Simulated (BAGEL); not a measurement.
**Si4 (silicon tetramer): HF/aug-cc-pVDZ (density fitting with qzvpp-jkfit)**

What is the vertical ionisation energy of Si4 (silicon tetramer) at HF/aug-cc-pVDZ (density fitting with qzvpp-jkfit)? 

Program for the calculation: BAGEL 1.2.2.

9 further runs of the same task are left out: 8 that didn't finish, 1 set aside as unsound or not needed.

## (1) The structure to begin with

The species is Si4 (4 atoms), meant as a singlet with charge 0. As SMILES, `[Si]1[Si][Si][Si]1`. The coordinates come from a GFN2-xTB relaxation.

Bond lengths: Si1–Si2 2.291 Å, Si2–Si3 2.291 Å, Si1–Si4 2.292 Å, Si3–Si4 2.291 Å. Angles: Si1–Si2–Si3 112.3°, Si2–Si1–Si4 67.7°, Si2–Si3–Si4 67.7°, Si1–Si4–Si3 112.3°. A long bond or contact: Si2–Si4 2.552 Å.

## (2) A single-point energy at HF/aug-cc-pVDZ (density fitting with qzvpp-jkfit)

File calc.json:

```json
{ "bagel": [

{
  "title": "molecule",
  "basis": "aug-cc-pvdz.json",
  "df_basis": "qzvpp-jkfit",
  "angstrom": true,
  "geometry": [
    { "atom": "Si", "xyz": [       1.034120,      -0.476140,       1.525080 ] },
    { "atom": "Si", "xyz": [      -0.921360,       0.442170,       0.763360 ] },
    { "atom": "Si", "xyz": [      -1.025220,       0.495440,      -1.524760 ] },
    { "atom": "Si", "xyz": [       0.912460,      -0.461460,      -0.763680 ] }
  ]
},

{
  "title": "hf"
},

{
  "title": "print",
  "file": "orbitals.molden",
  "orbitals": true
}

]}
```

The basis set aug-cc-pVDZ is read from a file made from the Basis Set Exchange's data (not shown).

The run is started by

```sh
BAGEL_NUM_THREADS=1 BAGEL calc.json > calc.out
```

Log:

```text
* using 1 threads per process

  ===============================================================
  ===============================================================

  *** Geometry ***

  { "atom" : "Si", "xyz" : [      1.954204,     -0.899774,      2.881984 ] },
  { "atom" : "Si", "xyz" : [     -1.741118,      0.835580,      1.442541 ] },
  { "atom" : "Si", "xyz" : [     -1.937385,      0.936246,     -2.881379 ] },
  { "atom" : "Si", "xyz" : [      1.724300,     -0.872033,     -1.443146 ] },

  Number of auxiliary basis functions:      512

  Since a DF basis is specified, we compute 2- and 3-index integrals:
    o Being stored without compression. Storage requirement is 0.048 GB

  Number of basis functions:      108
  Number of electrons      :       56

    * METHOD: MOLECULE                             0.25

  *** RHF ***

  === Nuclear Repulsion ===
   248.9657654867

      * DIIS with orbital gradients will be used.

  === RHF iteration (aug-cc-pvdz.json) ===
      0      -1155.58514729          0.00601782           0.10
      1      -1155.61892442          0.00204440           0.09
      2      -1155.62417163          0.00088853           0.09
      3      -1155.62526010          0.00007325           0.09
      4      -1155.62526808          0.00002451           0.09
      5      -1155.62526928          0.00001112           0.09
      6      -1155.62526968          0.00000690           0.09
      7      -1155.62526987          0.00000474           0.09
      8      -1155.62526997          0.00000249           0.09
      9      -1155.62526999          0.00000066           0.09
     10      -1155.62526999          0.00000023           0.09
     11      -1155.62526999          0.00000009           0.09
     12      -1155.62526999          0.00000005           0.09
     13      -1155.62526999          0.00000001           0.09
     14      -1155.62526999          0.00000001           0.09
    * SCF iteration converged.

    * Permanent dipole moment:
           (    0.007836,     0.016228,    -0.000817) a.u.

    * METHOD: HF                                   1.56

    * METHOD: PRINT                                0.02

  ===============================================================
```

It took 2 s on 1 thread of Arm Neoverse V2, shared host; peak memory 0.16 GiB.

## (3) The doublet cation

File input.json:

```json
{ "bagel" : [

{
  "title" : "molecule",
  "basis" : "aug-cc-pvdz.json",
  "df_basis" : "qzvpp-jkfit",
  "angstrom" : "true",
  "geometry" : [
    { "atom" : "Si", "xyz" : [    1.034120,   -0.476140,    1.525080 ] },
    { "atom" : "Si", "xyz" : [   -0.921360,    0.442170,    0.763360 ] },
    { "atom" : "Si", "xyz" : [   -1.025220,    0.495440,   -1.524760 ] },
    { "atom" : "Si", "xyz" : [    0.912460,   -0.461460,   -0.763680 ] }
  ]
},
{ "title" : "rohf", "charge" : 1, "nopen" : 1 },
{ "title" : "print", "file" : "orbitals.molden", "orbitals" : "true" }

]}
```

The basis set aug-cc-pVDZ is read from a file made from the Basis Set Exchange's data (not shown).

The run is started by

```sh
BAGEL_NUM_THREADS=1 BAGEL input.json > input.out
```

Log:

```text
* using 1 threads per process

  ===============================================================
  ===============================================================

  *** Geometry ***

  { "atom" : "Si", "xyz" : [      1.954204,     -0.899774,      2.881984 ] },
  { "atom" : "Si", "xyz" : [     -1.741118,      0.835580,      1.442541 ] },
  { "atom" : "Si", "xyz" : [     -1.937385,      0.936246,     -2.881379 ] },
  { "atom" : "Si", "xyz" : [      1.724300,     -0.872033,     -1.443146 ] },

  Number of auxiliary basis functions:      512

  Since a DF basis is specified, we compute 2- and 3-index integrals:
    o Being stored without compression. Storage requirement is 0.048 GB

  Number of basis functions:      108
  Number of electrons      :       56

    * METHOD: MOLECULE                             0.25

  *** Open-shell HF ***

  === Nuclear Repulsion ===
   248.9657654867

      * DIIS with orbital gradients will be used.

  === ROHF iteration (aug-cc-pvdz.json) ===
      0      -1155.28131018          0.01789697           0.19
      1      -1155.33971082          0.00603675           0.18
      2      -1155.34694038          0.00307472           0.18
      3      -1155.34850267          0.00055051           0.18
      4      -1155.34862327          0.00008085           0.18
      5      -1155.34864976          0.00002680           0.18
      6      -1155.34865060          0.00001561           0.18
      7      -1155.34865133          0.00001183           0.18
      8      -1155.34865146          0.00000550           0.19
      9      -1155.34865159          0.00000250           0.19
     10      -1155.34865157          0.00000142           0.19
     11      -1155.34865157          0.00000127           0.19
     12      -1155.34865157          0.00000127           0.19
     13      -1155.34865158          0.00000110           0.19
     14      -1155.34865158          0.00000130           0.19
     15      -1155.34865157          0.00000119           0.19
     16      -1155.34865157          0.00000116           0.19
     17      -1155.34865157          0.00000118           0.19
     18      -1155.34865158          0.00000119           0.19
     19      -1155.34865157          0.00000101           0.19
     20      -1155.34865158          0.00000118           0.19
     21      -1155.34865158          0.00000121           0.19
     22      -1155.34865158          0.00000120           0.19
     23      -1155.34865158          0.00000120           0.19
     24      -1155.34865158          0.00000117           0.19
     25      -1155.34865157          0.00000097           0.19
     26      -1155.34865158          0.00000121           0.19
     27      -1155.34865158          0.00000104           0.19
     28      -1155.34865158          0.00000096           0.19
     29      -1155.34865157          0.00000097           0.19
     30      -1155.34865157          0.00000084           0.19
     31      -1155.34865157          0.00000080           0.19
     32      -1155.34865156          0.00000065           0.19
     33      -1155.34865156          0.00000058           0.19
     34      -1155.34865156          0.00000042           0.19
     35      -1155.34865156          0.00000037           0.19
     36      -1155.34865156          0.00000022           0.19
     37      -1155.34865156          0.00000014           0.19
     38      -1155.34865156          0.00000008           0.19
     39      -1155.34865156          0.00000007           0.19
     40      -1155.34865156          0.00000005           0.19
     41      -1155.34865156          0.00000004           0.19
     42      -1155.34865156          0.00000003           0.19
     43      -1155.34865156          0.00000003           0.19
     44      -1155.34865156          0.00000002           0.19
     45      -1155.34865156          0.00000002           0.19
     46      -1155.34865156          0.00000002           0.19
     47      -1155.34865156          0.00000002           0.19
     48      -1155.34865156          0.00000002           0.19
     49      -1155.34865156          0.00000002           0.19
     50      -1155.34865156          0.00000002           0.19
     51      -1155.34865156          0.00000002           0.19
     52      -1155.34865156          0.00000002           0.19
     53      -1155.34865156          0.00000002           0.19
     54      -1155.34865156          0.00000002           0.19
     55      -1155.34865156          0.00000002           0.19
     56      -1155.34865156          0.00000001           0.19
     57      -1155.34865156          0.00000001           0.19
     58      -1155.34865156          0.00000001           0.19
     59      -1155.34865156          0.00000001           0.19
    * SCF iteration converged.

    * S^2 (ROHF) is 0.7500

    * Permanent dipole moment:
           (   -0.000943,    -0.002011,    -0.001489) a.u.

    * METHOD: ROHF                                11.39

    * METHOD: PRINT                                0.02

  ===============================================================
```

Wall time 12 s (1 thread of Arm Neoverse V2, shared host); peak memory 0.17 GiB.

## (4) What came out

Level: HF/aug-cc-pVDZ (density fitting with qzvpp-jkfit).

```
                                          quantity           value
                         singlet Si4: total energy  -1155.62527 Eh
                        singlet Si4: dipole moment          0.05 D
                          singlet Si4: HOMO energy        -8.07 eV
                          singlet Si4: LUMO energy        -0.80 eV
                        singlet Si4: HOMO–LUMO gap         7.27 eV
                      doublet cation: total energy  -1155.34865 Eh
                              doublet cation: ⟨S²⟩           0.750
vertical ionisation energy (to the doublet cation)        7.527 eV
```

What this shows: The vertical ionisation energy comes to 7.53 eV (174 kcal/mol). −ε(HOMO) before ionisation, 8.07 eV, is 0.54 eV above this ionisation energy.
